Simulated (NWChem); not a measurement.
Ionisation of 1,3-cyclohexadiene (C6H8)

SMILES: C1=CCCC=C1
```xyz
14

C     -0.3856     1.3744    -0.1119
C     -0.1295     0.7225    -1.2620
C      0.1295    -0.7225    -1.2620
C      0.3856    -1.3744    -0.1119
C      0.4538    -0.6204     1.1955
C     -0.4538     0.6204     1.1955
H     -0.6145     2.4447    -0.1169
H     -0.1315     1.2562    -2.2170
H      0.1315    -1.2562    -2.2170
H      0.6145    -2.4447    -0.1169
H      1.5070    -0.3117     1.3621
H      0.1990    -1.2778     2.0424
H     -0.1990     1.2778     2.0424
H     -1.5070     0.3117     1.3621
```
Charge 0, spin multiplicity 1.

Everything below was run with NWChem. Structure: optimised with B3LYP/def2-SVP, held to C2 symmetry and with no frequency check, so it may be a saddle point. It is one conformer; others weren't searched.

Basis set: def2-SVP. The species with one electron less has spin multiplicity 2 and keeps the geometry of the parent. Δ marks differences of total energies (open shells unrestricted; coupled cluster on restricted open-shell references). −ε marks an orbital energy of the parent. That orbital need not have the symmetry of the hole or added electron in the Δ rows.

The correlated methods keep 6 core orbitals frozen. B3LYP has NWChem's definition, with VWN1-RPA local correlation. No SCF solution was tested for a lower state.

### Question
Order these methods by the first vertical ionisation energy they give, lowest first: −ε(HOMO) of B3LYP, −ε(HOMO) of BLYP, −ε(HOMO) of HF, −ε(HOMO) of PBE, ΔB3LYP.

### Answer
−ε(HOMO) of BLYP (4.84 eV), −ε(HOMO) of PBE (5.04 eV), −ε(HOMO) of B3LYP (5.83 eV), ΔB3LYP (8.05 eV), −ε(HOMO) of HF (8.18 eV)
